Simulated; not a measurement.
# Ca2PdPtC6N6: one candidate of a structure search

Aim: relax a trial structure of Ca2PdPtC6N6 and see where it ends.

Program: an electronic-structure code. Level of theory: DFT PBE, scalar-relativistic, plane waves, PAW. These are calculated values, not measurements.

**1. The starting structure**

It takes space group Fm-3m (No. 225, cubic). Conventional cell: a = 10.234 Å, b = 10.234 Å, c = 10.234 Å, α = 90.00°, β = 90.00°, γ = 90.00°. Around Ca (site symmetry -43m) lie 12 N at 3.66 Å and 12 C at 3.67 Å. Around Pd (site symmetry m-3m) lie 6 N at 2.03 Å. Around Pt (site symmetry m-3m) lie 6 C at 1.92 Å. Around C (site symmetry 4mm) lie 1 N at 1.17 Å and 1 Pt at 1.92 Å. N (site symmetry 4mm) has 1 C at 1.17 Å and 1 Pd at 2.03 Å in its first shell of neighbours.

Structure file:

```xyz
16
Lattice="0.0000 5.1170 5.1170 5.1170 0.0000 5.1170 5.1170 5.1170 0.0000" Properties=species:S:1:pos:R:3 pbc="T T T"
Ca    2.5585    2.5585    2.5585
Ca    7.6755    7.6755    7.6755
Pd    5.1170    5.1170    5.1170
Pt    0.0000    0.0000    0.0000
C     1.9170    5.1170    5.1170
C     5.1170    1.9170    5.1170
C     5.1170    5.1170    1.9170
C     8.3170    5.1170    5.1170
C     5.1170    8.3170    5.1170
C     5.1170    5.1170    8.3170
N     3.0870    5.1170    5.1170
N     5.1170    3.0870    5.1170
N     5.1170    5.1170    3.0870
N     7.1470    5.1170    5.1170
N     5.1170    7.1470    5.1170
N     5.1170    5.1170    7.1470
```

The cell is invented: cyanide-bridged rock-salt net of two metals, 2 guest cations a cell (Fm-3m, No. 225). Its size is a rough estimate.

**2. Probe: one point on a coarse mesh**

input.yaml

```yaml
crystal:
  lattice:
    - [0.0, 5.117, 5.117]
    - [5.117, 0.0, 5.117]
    - [5.117, 5.117, 0.0]
  atoms:
    - { symbol: Ca, position: [0.25, 0.25, 0.25] }
    - { symbol: Ca, position: [0.75, 0.75, 0.75] }
    - { symbol: Pd, position: [0.5, 0.5, 0.5] }
    - { symbol: Pt, position: [0.0, 0.0, 0.0] }
    - { symbol: C, position: [0.81268321, 0.18731679, 0.18731679] }
    - { symbol: C, position: [0.18731679, 0.81268321, 0.18731679] }
    - { symbol: C, position: [0.18731679, 0.18731679, 0.81268321] }
    - { symbol: C, position: [0.18731679, 0.81268321, 0.81268321] }
    - { symbol: C, position: [0.81268321, 0.18731679, 0.81268321] }
    - { symbol: C, position: [0.81268321, 0.81268321, 0.18731679] }
    - { symbol: "N", position: [0.69835841, 0.30164159, 0.30164159] }
    - { symbol: "N", position: [0.30164159, 0.69835841, 0.30164159] }
    - { symbol: "N", position: [0.30164159, 0.30164159, 0.69835841] }
    - { symbol: "N", position: [0.30164159, 0.69835841, 0.69835841] }
    - { symbol: "N", position: [0.69835841, 0.30164159, 0.69835841] }
    - { symbol: "N", position: [0.69835841, 0.69835841, 0.30164159] }
basis:
  ecutwfc: 420
kpoints:
  mp_grid: { grid: [4, 4, 4] }
hamiltonian:
  xc: pbe
scf:
  occupations: { method: gaussian, width: 0.1 }
  lower_state_search: "off"
output:
  forces: true
  stress: true
  eigenvalues: true
```

Launch:

```console
> dft run input.yaml --threads 1 --pin off --max-ram 2560MiB --backend cpu --events-out ev --progress --plain --runs-dir out
```

Log, cut to the lines that bear on the results:

```text
[...]
SCF converged after 12 iterations
Free energy (F): -26925.757592 eV
[...]
E sigma→0 (E₀):  -26925.721735 eV
Entropy (-TS):   -0.071713 eV (-4.482 meV/atom)
Fermi energy:    7.979694 eV
[...]
--- Forces (eV/Å), atoms counted from 1 ---
  atom   1  Ca    -0.00000000    -0.00000000    -0.00000000
  atom   2  Ca    -0.00000000     0.00000000     0.00000000
  atom   3  Pd     0.00000000     0.00000000     0.00000000
  atom   4  Pt    -0.00000000     0.00000000     0.00000000
  atom   5  C      2.29816959     0.00000000    -0.00000000
  atom   6  C     -0.00000000     2.29816959     0.00000000
  atom   7  C     -0.00000000    -0.00000000     2.29816959
  atom   8  C     -2.29816959    -0.00000000     0.00000000
[...]
--- Stress (GPa, compression-positive) ---
       18.102060       0.000000       0.000000
        0.000000      18.102060       0.000000
        0.000000      -0.000000      18.102060
  P = ⅓ Tr σ = 18.1021 GPa (181.021 kbar)
--- Band table (eV; the first three rows and the last of 8) ---
[...]
```

Run time: 5.2 s. Hardware: 1 thread of AMD EPYC 9R45 (Zen 5), shared host; peak memory 0.66 GiB.

From the probe: pressure 18.1 GPa, largest force 2.30 eV/Å, gap on this mesh none (metal). A guess like this is first relaxed loosely on the coarse mesh.

**3. Spin check on a coarse mesh**

input.yaml: that of step 2 with these lines changed.

```diff
@@ -8,4 +8,4 @@
     - { symbol: Ca, position: [0.75, 0.75, 0.75] }
-    - { symbol: Pd, position: [0.5, 0.5, 0.5] }
-    - { symbol: Pt, position: [0.0, 0.0, 0.0] }
+    - { symbol: Pd, position: [0.5, 0.5, 0.5], spin: 1.0 }
+    - { symbol: Pt, position: [0.0, 0.0, 0.0], spin: 1.0 }
     - { symbol: C, position: [0.81268321, 0.18731679, 0.18731679] }
@@ -35 +35,4 @@
   eigenvalues: true
+  populations: true
+magnetization:
+  spin_polarized: true
```

Launch:

```console
> dft run input.yaml --threads 1 --pin off --max-ram 2560MiB --backend cpu --events-out ev --progress --plain --runs-dir out
```

Log:

```text
[... 62 lines left out ...]
SCF 1 converged in 23 iterations: F = -26925.801186 eV  dr2 = 4.30e-9
SCF converged after 23 iterations
Magnetization: 1.3659 μB (55.6830 up, 54.3170 down)
Absolute magnetization: 1.6766 μB (∫|ρ↑−ρ↓|, with the PAW one-centre terms)
Spin contamination: 0.0625 ħ² per cell (⟨S²⟩ above its minimum at these occupations)
Per-site moments (μB) at R_I (Å): [(0.13687511653294376, 1.508371935733473), (0.13687511653294368, 1.5083719357334726), (0.5550306516821905, 0.8373749867752499), (-0.03759599416978096, 0.7907625119047501), (-0.0020477832018311612, 0.48262500132), (-0.0020477832018311643, 0.48262500132), (-0.0020477832018311794, 0.48262500132), (-0.00204778320183115, 0.48262500131999975), (-0.002047783201831161, 0.48262500131999975), (-0.002047783201831163, 0.48262500131999975), (0.027115890463097106, 0.48262500132), (0.027115890463097075, 0.48262500132), (0.02711589046309711, 0.48262500132), (0.027115890463097137, 0.48262500131999975), (0.027115890463097106, 0.48262500131999975), (0.027115890463097134, 0.48262500131999975)]
Free energy (F): -26925.801186 eV
Harris-Foulkes:  -26925.801186 eV  (|F-HF|=2.73e-9)
Internal energy: -26925.750401 eV  (E = F + TS)
E sigma→0 (E₀):  -26925.775793 eV
Entropy (-TS):   -0.050785 eV (-3.174 meV/atom)
Fermi energy:    7.978044 eV
--- Per-component energies (eV) ---
  E_band       = -1386.984245
  E_kinetic    = 3011.951543
  E_local      = -12179.724659  (includes V_loc(G=0)·N_el)
  E_nonlocal   = 1001.719809
  E_hartree    = 4667.646161
  E_xc         = -1341.878748
  E_vxc        = -1655.112373  (∫ρ·V_xc dr)
  E_paw        = -16279.942652  (= ΣΔE_a)
  E_vpaw       = -901.114312  (= ΣTr[D̂ρ^β])
  E_aug_tail   = 0.001008  (compensation charges beyond the density's cutoff)
  E_ewald      = -5805.522864
  E_smearing   = -0.050785  (= −TS)
  E_closure    = 0.000000  (closes the sum)
  Σ components = -26925.801186   (vs F -26925.801186, Δ=0.00e0)
--- Forces (eV/Å), atoms counted from 1 ---
  atom   1  Ca     0.00000000     0.00000000    -0.00000000
  atom   2  Ca     0.00000000     0.00000000     0.00000000
  atom   3  Pd     0.00000000     0.00000000    -0.00000000
  atom   4  Pt    -0.00000000     0.00000000     0.00000000
  atom   5  C      2.43321340     0.00000000     0.00000000
  atom   6  C     -0.00000000     2.43321340    -0.00000000
  atom   7  C      0.00000000    -0.00000000     2.43321340
  atom   8  C     -2.43321340    -0.00000000    -0.00000000
  atom   9  C      0.00000000    -2.43321340     0.00000000
  atom  10  C      0.00000000    -0.00000000    -2.43321340
  atom  11  N     -1.97419785     0.00000000    -0.00000000
  atom  12  N     -0.00000000    -1.97419785     0.00000000
  atom  13  N      0.00000000     0.00000000    -1.97419785
  atom  14  N      1.97419785    -0.00000000     0.00000000
  atom  15  N      0.00000000     1.97419785    -0.00000000
  atom  16  N      0.00000000    -0.00000000     1.97419785
  max |Σ_I F_I| component: 1.55e-15 eV/Å
--- Stress (GPa, compression-positive) ---
       17.870725       0.000000      -0.000000
       -0.000000      17.870725      -0.000000
       -0.000000      -0.000000      17.870725
  P = ⅓ Tr σ = 17.8707 GPa (178.707 kbar)
--- Band table (eV; the first three rows and the last of 16) ---
  k-point 0 ↑: bands = ["-95.9498", "-78.2489", "-50.2130", "-50.2130", "-50.2130", "-44.0591", "-44.0591", "-44.0591", "-36.3129", "-36.3127", "-17.2652", "-17.2652", "-17.2652", "-17.2629", "-17.2629", "-17.2629", "-13.1545", "-12.8240", "-12.8240", "-12.8240", "-12.7857", "-12.7857", "-6.0482", "-5.0940", "-5.0940", "-2.4392", "-2.4256", "-2.4256", "-2.4256", "-2.0059", "-2.0059", "-1.9625", "-1.9625", "-1.9625", "0.3687", "0.3687", "0.3687", "0.8510", "0.8510", "0.8510", "1.0849", "1.0849", "1.0849", "1.1282", "1.1282", "1.1282", "1.7504", "1.7504", "1.7504", "4.1632", "4.1632", "4.1632", "6.2506", "7.1449", "7.1449", "7.8344", "7.8344", "7.9405", "8.0114", "8.0114", "8.0114", "8.5949", "8.5949", "8.5949", "9.1022", "9.1022", "9.4112", "9.4112", "9.4112", "9.4776", "9.4776", "9.4776"]
  k-point 1 ↑: bands = ["-95.9498", "-78.2489", "-50.2130", "-50.2130", "-50.2130", "-44.0592", "-44.0591", "-44.0591", "-36.3129", "-36.3127", "-17.2651", "-17.2649", "-17.2649", "-17.2635", "-17.2633", "-17.2633", "-13.1091", "-12.8743", "-12.8184", "-12.8184", "-12.7913", "-12.7913", "-5.9640", "-5.0803", "-5.0803", "-3.1715", "-2.7069", "-2.7069", "-1.9446", "-1.9110", "-1.9110", "-1.5918", "-1.5269", "-1.5269", "-0.0501", "-0.0335", "-0.0335", "0.4037", "0.4037", "0.6566", "1.1704", "1.2135", "1.2135", "1.5642", "1.6179", "1.6179", "1.6417", "1.7210", "1.7210", "4.0620", "4.0699", "4.0699", "6.6546", "7.3194", "7.3194", "8.0033", "8.0047", "8.0047", "8.2353", "8.2532", "8.2532", "8.6137", "8.6137", "8.7062", "8.9789", "8.9789", "9.3601", "9.4900", "9.4900", "9.5416", "9.5416", "9.6196"]
  k-point 2 ↑: bands = ["-95.9498", "-78.2489", "-50.2130", "-50.2130", "-50.2130", "-44.0592", "-44.0591", "-44.0591", "-36.3128", "-36.3128", "-17.2645", "-17.2645", "-17.2641", "-17.2641", "-17.2641", "-17.2641", "-13.0119", "-12.9762", "-12.8051", "-12.8051", "-12.8043", "-12.8043", "-5.8700", "-5.0663", "-5.0663", "-3.4969", "-2.8604", "-2.8604", "-1.9161", "-1.8530", "-1.8530", "-0.9935", "-0.8129", "-0.8129", "-0.7478", "-0.7478", "-0.5551", "0.1562", "0.1562", "0.5246", "1.3626", "1.3940", "1.3940", "1.4268", "1.5820", "1.5820", "1.8469", "1.9203", "1.9203", "3.9485", "3.9615", "3.9615", "7.4735", "7.5656", "7.5656", "7.5971", "8.3169", "8.3169", "8.5030", "8.5030", "8.5935", "8.5935", "8.7134", "8.7170", "8.7170", "8.8866", "9.0999", "9.3309", "9.4774", "9.4774", "9.6436", "9.6436"]
  k-point 7 ↓: bands = ["-95.9811", "-77.7172", "-50.2498", "-50.2498", "-50.2498", "-43.5218", "-43.5218", "-43.5218", "-36.2519", "-36.2519", "-17.1977", "-17.1977", "-17.1957", "-17.1957", "-17.1939", "-17.1939", "-12.9469", "-12.9151", "-12.7789", "-12.7789", "-12.7477", "-12.7461", "-5.8906", "-5.1869", "-5.0986", "-3.0917", "-2.2495", "-2.2495", "-2.1600", "-1.8923", "-1.8923", "-1.8001", "-1.6586", "-0.7078", "-0.6661", "-0.3098", "-0.3098", "0.3634", "0.3779", "0.3779", "1.1068", "1.3434", "1.3434", "1.4185", "1.8195", "1.8195", "1.9527", "1.9527", "2.3127", "4.2721", "4.2721", "4.4232", "7.8715", "7.8941", "8.1041", "8.1041", "8.5074", "8.6559", "8.6559", "8.7062", "8.8162", "8.8162", "8.8807", "8.9110", "8.9249", "8.9906", "9.0601", "9.0601", "9.3098", "9.3098", "9.4521", "9.5323"]
--- Löwdin populations: 16 sites ---
  site symbol       q [e]    m [muB]
     0     Ca      9.1417     0.2088
     1     Ca      9.1417     0.2088
     2     Pd     16.6901     0.5199
     3     Pt     16.7516    -0.0287
     4      C      4.1899    -0.0249
     5      C      4.1899    -0.0249
     6      C      4.1899    -0.0249
     7      C      4.1899    -0.0249
     8      C      4.1899    -0.0249
     9      C      4.1899    -0.0249
    10      N      5.3219     0.0674
    11      N      5.3219     0.0674
    12      N      5.3219     0.0674
    13      N      5.3219     0.0674
    14      N      5.3219     0.0674
    15      N      5.3219     0.0674
  spilling = 0.010944 (of n_electrons = 110.000000)
```

Run time: 17 s. Hardware: 1 thread of AMD EPYC 9R45 (Zen 5), shared host; peak memory 0.79 GiB.

By site:

```tsv
atom	moment in the atom's sphere (μB)	Löwdin electrons
Ca1	0.14	9.14
Ca2	0.14	9.14
Pd3	0.56	16.69
Pt4	-0.04	16.75
C5	0.00	4.19
C6	0.00	4.19
C7	0.00	4.19
C8	0.00	4.19
C9	0.00	4.19
C10	0.00	4.19
N11	0.03	5.32
N12	0.03	5.32
N13	0.03	5.32
N14	0.03	5.32
N15	0.03	5.32
N16	0.03	5.32
```

The Löwdin counts miss 1.20 of the 110 electrons, which the atomic orbitals do not span, so they are no charges.

The same cell is solved with trial moments on Pd and Pt. The largest site moment that stays is 0.56 μB and the cell's total 1.37 μB. The workflow keeps spin only above 0.25 μB on a site, so spin is kept from here on.

(Part 1 of 3 ends here.)
